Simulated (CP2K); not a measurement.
# C2H6Cl2Si (dichlorodimethylsilane): PBE0/TZV2P-MOLOPT-PBE0-GTH (core potential)

Aim: the energy change on altering one bond length of C2H6Cl2Si (dichlorodimethylsilane) at PBE0/TZV2P-MOLOPT-PBE0-GTH (core potential), from 2 runs. 

The calculation is run with CP2K 2026.2.

## 1. The molecule

C2H6Cl2Si has 11 atoms, charge 0, and is taken as a singlet. As SMILES, `C[Si](C)(Cl)Cl`. The shape is that of a PBE0-D4/def2-TZVP optimisation.

Bond lengths: C1–Si2 1.851 Å, Si2–C3 1.851 Å, Si2–Cl4 2.058 Å, Si2–Cl5 2.058 Å, C1–H6 1.093 Å, C1–H7 1.091 Å, C1–H8 1.093 Å, C3–H9 1.093 Å, C3–H10 1.091 Å, C3–H11 1.093 Å. Some angles: C1–Si2–C3 114.5°, C1–Si2–Cl4 108.6°, C1–Si2–Cl5 108.6°, C3–Si2–Cl4 108.6°, C3–Si2–Cl5 108.6°, Cl4–Si2–Cl5 107.7°, Si2–C1–H6 110.3°, Si2–C1–H7 110.5°, Si2–C1–H8 110.3°, Si2–C3–H9 110.3°.

## 2. The energy at PBE0/TZV2P-MOLOPT-PBE0-GTH (core potential)

Contents of mol.inp:

```
&GLOBAL
   PROJECT mol
   RUN_TYPE ENERGY
   PRINT_LEVEL MEDIUM
&END GLOBAL
&FORCE_EVAL
   METHOD Quickstep
   &DFT
      BASIS_SET_FILE_NAME BASIS_MOLOPT_UZH
      BASIS_SET_FILE_NAME BASIS_ADMM_UZH
      POTENTIAL_FILE_NAME POTENTIAL_UZH
      CHARGE 0
      MULTIPLICITY 1
      &QS
         METHOD GPW
         EPS_DEFAULT 1.0E-10
      &END QS
      ! plane-wave cutoff in Ry
      &MGRID
         CUTOFF 400
         REL_CUTOFF 50
         NGRIDS 4
      &END MGRID
      &POISSON
         PERIODIC NONE
         POISSON_SOLVER MULTIPOLE
      &END POISSON
      ! self-consistent field
      &SCF
         SCF_GUESS ATOMIC
         EPS_SCF 1.0E-06
         MAX_SCF 150
         ADDED_MOS 5
         &DIAGONALIZATION
            ALGORITHM STANDARD
         &END DIAGONALIZATION
         &MIXING
            METHOD DIRECT_P_MIXING
            ALPHA 0.4
         &END MIXING
      &END SCF
      &XC
         &XC_FUNCTIONAL
            &PBE
               SCALE_X 0.75
               SCALE_C 1.0
            &END PBE
         &END XC_FUNCTIONAL
         ! exact exchange
         &HF
            FRACTION 0.25
            &SCREENING
               EPS_SCHWARZ 1.0E-09
               SCREEN_ON_INITIAL_P F
            &END SCREENING
            &INTERACTION_POTENTIAL
               POTENTIAL_TYPE COULOMB
            &END INTERACTION_POTENTIAL
            &MEMORY
               MAX_MEMORY 1050
            &END MEMORY
         &END HF
      &END XC
      &AUXILIARY_DENSITY_MATRIX_METHOD
         ADMM_TYPE ADMMS
         EXCH_CORRECTION_FUNC PBEX
      &END AUXILIARY_DENSITY_MATRIX_METHOD
      ! extra output
      &PRINT
         &MOMENTS
            PERIODIC F
            REFERENCE COM
            MAX_MOMENT 1
         &END MOMENTS
         &MO ON
            ENERGIES T
            OCCUPATION_NUMBERS T
            NDIGITS 6
            &EACH
               QS_SCF 0
            &END EACH
            ADD_LAST NUMERIC
         &END MO
         &HIRSHFELD OFF
         &END HIRSHFELD
      &END PRINT
   &END DFT
   &SUBSYS
      &CELL
         ABC [angstrom] 11.5 11.1 11
         PERIODIC NONE
      &END CELL
      &COORD
         C     -1.474780     0.260330     0.569630
         Si     0.049440     0.400780    -0.470390
         C      1.413930    -0.753620     0.009340
         Cl    -0.457830     0.039560    -2.432040
         Cl     0.750400     2.332220    -0.351670
         H     -1.240880     0.476080     1.614990
         H     -2.234960     0.966850     0.231850
         H     -1.886320    -0.749770     0.503510
         H      1.724400    -0.565080     1.039920
         H      2.278000    -0.616910    -0.643230
         H      1.078600    -1.790430    -0.071900
      &END COORD
      &TOPOLOGY
         &CENTER_COORDINATES
         &END CENTER_COORDINATES
      &END TOPOLOGY
      &KIND C
         BASIS_SET ORB TZV2P-MOLOPT-PBE0-GTH-q4
         BASIS_SET AUX_FIT admm-tzp-q4
         POTENTIAL GTH-PBE0-q4
      &END KIND
      &KIND Si
         BASIS_SET ORB TZV2P-MOLOPT-PBE0-GTH-q4
         BASIS_SET AUX_FIT admm-tzp-q4
         POTENTIAL GTH-PBE0-q4
      &END KIND
      &KIND Cl
         BASIS_SET ORB TZV2P-MOLOPT-PBE0-GTH-q7
         BASIS_SET AUX_FIT admm-tzp-q7
         POTENTIAL GTH-PBE0-q7
      &END KIND
      &KIND H
         BASIS_SET ORB TZV2P-MOLOPT-PBE0-GTH-q1
         BASIS_SET AUX_FIT admm-tzp-q1
         POTENTIAL GTH-PBE0-q1
      &END KIND
   &END SUBSYS
&END FORCE_EVAL
```

Launch:

```
OMP_NUM_THREADS=1 cp2k.psmp -i mol.inp > mol.out 2>&1
```

The program printed:

```text
CP2K| version string:                                       CP2K version 2026.2
[...]
 GLOBAL| Method name                                                        CP2K
[...]
 GLOBAL| Run type                                                         ENERGY
[...]
 DFT| Spin restricted Kohn-Sham (RKS) calculation                            RKS
 DFT| Multiplicity                                                             1
[...]
 DFT| Charge                                                                   0
[...]
 FUNCTIONAL| PBE:
 QS| Method:                                                                 GPW
[...]
 QS| Density cutoff [a.u.]:                                                200.0
[...]
 QS| Relative density cutoff [a.u.]:                                        25.0
[...]
                             - Atoms:                                         11
[...]
                             - Spherical basis functions:                    229
[...]
 Number of electrons:                                                         32
[...]
     1 P_Mix/Diag. 0.40E+00    5.2     2.78538097       -45.4909367714 -4.55E+01
[...]
    15 DIIS/Diag.  0.11E-05    3.2     0.00000065       -49.0185654883 -3.51E-12
  *** SCF run converged in    15 steps ***
[...]
  Overlap energy of the core charge distribution:               0.00000200289070
  Self energy of the core charge distribution:               -112.03997523150343
  Core Hamiltonian energy:                                     29.02569688159339
  Hartree energy:                                              46.77527897939068
  Exchange-correlation energy:                                 -9.84876188423399
  Hartree-Fock Exchange energy:                                -2.93080623647856
  Total energy:                                               -49.01856548834122
[...]
                     Mulliken Population Analysis
 #  Atom  Element  Kind  Atomic population                           Net charge
       1     C        1          4.298926                             -0.298926
       2     Si       2          3.244416                              0.755584
       3     C        1          4.298867                             -0.298867
       4     Cl       3          7.312860                             -0.312860
       5     Cl       3          7.312686                             -0.312686
       6     H        4          0.924759                              0.075241
       7     H        4          0.915948                              0.084052
       8     H        4          0.925392                              0.074608
       9     H        4          0.925157                              0.074843
      10     H        4          0.916125                              0.083875
      11     H        4          0.924864                              0.075136
 # Total charge                             32.000000                 -0.000000
[...]
  Dipole moment [Debye]
    X= -0.1961201E+00 Y= -0.1589333E+01 Z=  0.1867245E+01  Total=      2.4598869
 ENERGY| Total FORCE_EVAL ( QS ) energy [hartree]            -49.018565488341217
[...]
```

Run time: 52 s. Hardware: 1 thread of Arm Neoverse V2, shared host; peak memory 1.3 GiB.

## 3. The distorted shape, same level

Contents of run.inp:

```
&FORCE_EVAL
   METHOD QUICKSTEP
   &DFT
      BASIS_SET_FILE_NAME BASIS_MOLOPT_UZH
      BASIS_SET_FILE_NAME BASIS_ADMM_UZH
      POTENTIAL_FILE_NAME POTENTIAL_UZH
      CHARGE 0
      MULTIPLICITY 1
      &QS
         METHOD GPW
         EPS_DEFAULT 1.0E-10
      &END
      &MGRID
         CUTOFF 400
         REL_CUTOFF 50
         NGRIDS 4
      &END
      &POISSON
         PERIODIC NONE
         POISSON_SOLVER MULTIPOLE
      &END
      ! self-consistent field
      &SCF
         SCF_GUESS ATOMIC
         EPS_SCF 1.0E-06
         MAX_SCF 80
         ADDED_MOS 10
         &DIAGONALIZATION
            ALGORITHM STANDARD
         &END
         &MIXING
            METHOD DIRECT_P_MIXING
            ALPHA 0.4
         &END
      &END
      &XC
         &XC_FUNCTIONAL
            &PBE
               SCALE_X 0.75
               SCALE_C 1.0
            &END
         &END
         ! exact exchange
         &HF
            FRACTION 0.25
            &SCREENING
               EPS_SCHWARZ 1.0E-09
               SCREEN_ON_INITIAL_P F
            &END
            &INTERACTION_POTENTIAL
               POTENTIAL_TYPE COULOMB
            &END
            &MEMORY
               MAX_MEMORY 1050
            &END
         &END
      &END
      &AUXILIARY_DENSITY_MATRIX_METHOD
         ADMM_TYPE ADMMS
         EXCH_CORRECTION_FUNC PBEX
      &END
      &PRINT
         &MOMENTS
            PERIODIC F
            REFERENCE COM
            MAX_MOMENT 1
         &END
         &MO ON
            ENERGIES T
            OCCUPATION_NUMBERS T
            NDIGITS 6
            &EACH
               QS_SCF 0
            &END
            ADD_LAST NUMERIC
         &END
         &HIRSHFELD OFF
         &END
      &END
   &END
   &SUBSYS
      &CELL
         ABC [angstrom] 11.5 12.1 11
         PERIODIC NONE
      &END
      &COORD
         C     -1.825262    -0.705394     0.510270
         Si    -0.301042    -0.564944    -0.529750
         C      1.063448    -1.719344    -0.050020
         Cl    -0.808312    -0.926164    -2.491400
         Cl     0.750400     2.332220    -0.351670
         H     -1.591362    -0.489644     1.555630
         H     -2.585442     0.001126     0.172490
         H     -2.236802    -1.715494     0.444150
         H      1.373918    -1.530804     0.980560
         H      1.927518    -1.582634    -0.702590
         H      0.728118    -2.756154    -0.131260
      &END
      &TOPOLOGY
         &CENTER_COORDINATES
         &END
      &END
      &KIND C
         BASIS_SET ORB TZV2P-MOLOPT-PBE0-GTH-q4
         BASIS_SET AUX_FIT admm-tzp-q4
         POTENTIAL GTH-PBE0-q4
      &END
      &KIND Si
         BASIS_SET ORB TZV2P-MOLOPT-PBE0-GTH-q4
         BASIS_SET AUX_FIT admm-tzp-q4
         POTENTIAL GTH-PBE0-q4
      &END
      &KIND Cl
         BASIS_SET ORB TZV2P-MOLOPT-PBE0-GTH-q7
         BASIS_SET AUX_FIT admm-tzp-q7
         POTENTIAL GTH-PBE0-q7
      &END
      &KIND H
         BASIS_SET ORB TZV2P-MOLOPT-PBE0-GTH-q1
         BASIS_SET AUX_FIT admm-tzp-q1
         POTENTIAL GTH-PBE0-q1
      &END
   &END
&END
&GLOBAL
   PROJECT run
   RUN_TYPE ENERGY
   PRINT_LEVEL MEDIUM
&END
```

Launch:

```
OMP_NUM_THREADS=1 cp2k.psmp run.inp > run.out
```

The program printed:

```text
CP2K| version string:                                       CP2K version 2026.2
[...]
 GLOBAL| Method name                                                        CP2K
[...]
 GLOBAL| Run type                                                         ENERGY
[...]
 DFT| Spin restricted Kohn-Sham (RKS) calculation                            RKS
 DFT| Multiplicity                                                             1
[...]
 DFT| Charge                                                                   0
[...]
 FUNCTIONAL| PBE:
 QS| Method:                                                                 GPW
[...]
 QS| Density cutoff [a.u.]:                                                200.0
[...]
 QS| Relative density cutoff [a.u.]:                                        25.0
[...]
                             - Atoms:                                         11
[...]
                             - Spherical basis functions:                    229
[...]
 Number of electrons:                                                         32
[...]
     1 P_Mix/Diag. 0.40E+00    5.2     2.56152460       -45.5888233908 -4.56E+01
[...]
    17 DIIS/Diag.  0.46E-06    3.5     0.00000088       -48.9185267334 -9.17E-13
  *** SCF run converged in    17 steps ***
[...]
  Overlap energy of the core charge distribution:               0.00000200176155
  Self energy of the core charge distribution:               -112.03997523150343
  Core Hamiltonian energy:                                     28.69351258187358
  Hartree energy:                                              47.05305986604570
  Exchange-correlation energy:                                 -9.73566275550659
  Hartree-Fock Exchange energy:                                -2.88946319607305
  Total energy:                                               -48.91852673340225
[...]
                     Mulliken Population Analysis
 #  Atom  Element  Kind  Atomic population                           Net charge
       1     C        1          4.274873                             -0.274873
       2     Si       2          3.263443                              0.736557
       3     C        1          4.274889                             -0.274889
       4     Cl       3          7.243230                             -0.243230
       5     Cl       3          7.492941                             -0.492941
       6     H        4          0.911119                              0.088881
       7     H        4          0.900851                              0.099149
       8     H        4          0.913093                              0.086907
       9     H        4          0.911451                              0.088549
      10     H        4          0.901511                              0.098489
      11     H        4          0.912599                              0.087401
 # Total charge                             32.000000                 -0.000000
[...]
  Dipole moment [Debye]
    X= -0.2001488E+01 Y= -0.6515666E+01 Z=  0.1481196E+01  Total=      6.9752277
 ENERGY| Total FORCE_EVAL ( QS ) energy [hartree]            -48.918526733402246
[...]
```

Run time: 62 s. Hardware: 1 thread of Arm Neoverse V2, shared host; peak memory 1.4 GiB.

## 4. Outcome

At PBE0/TZV2P-MOLOPT-PBE0-GTH (core potential):

```
                                                           quantity         value
                                          first shape: total energy  -49.01857 Eh
                                         first shape: dipole moment        2.46 D
                                           first shape: HOMO energy      -8.63 eV
                                           first shape: LUMO energy       0.72 eV
                                         first shape: HOMO–LUMO gap       9.35 eV
                                      distorted shape: total energy  -48.91853 Eh
                                     distorted shape: dipole moment        6.98 D
                                       distorted shape: HOMO energy      -7.28 eV
                                       distorted shape: LUMO energy      -3.28 eV
                                     distorted shape: HOMO–LUMO gap       4.00 eV
energy change with the Si2–Cl5 bond stretched from 2.058 to 3.087 Å      2.722 eV
```

With the Si2–Cl5 bond stretched from 2.058 to 3.087 Å the energy rises by 2.72 eV (263 kJ/mol). A restricted reference can't describe the breaking bond well at this length.
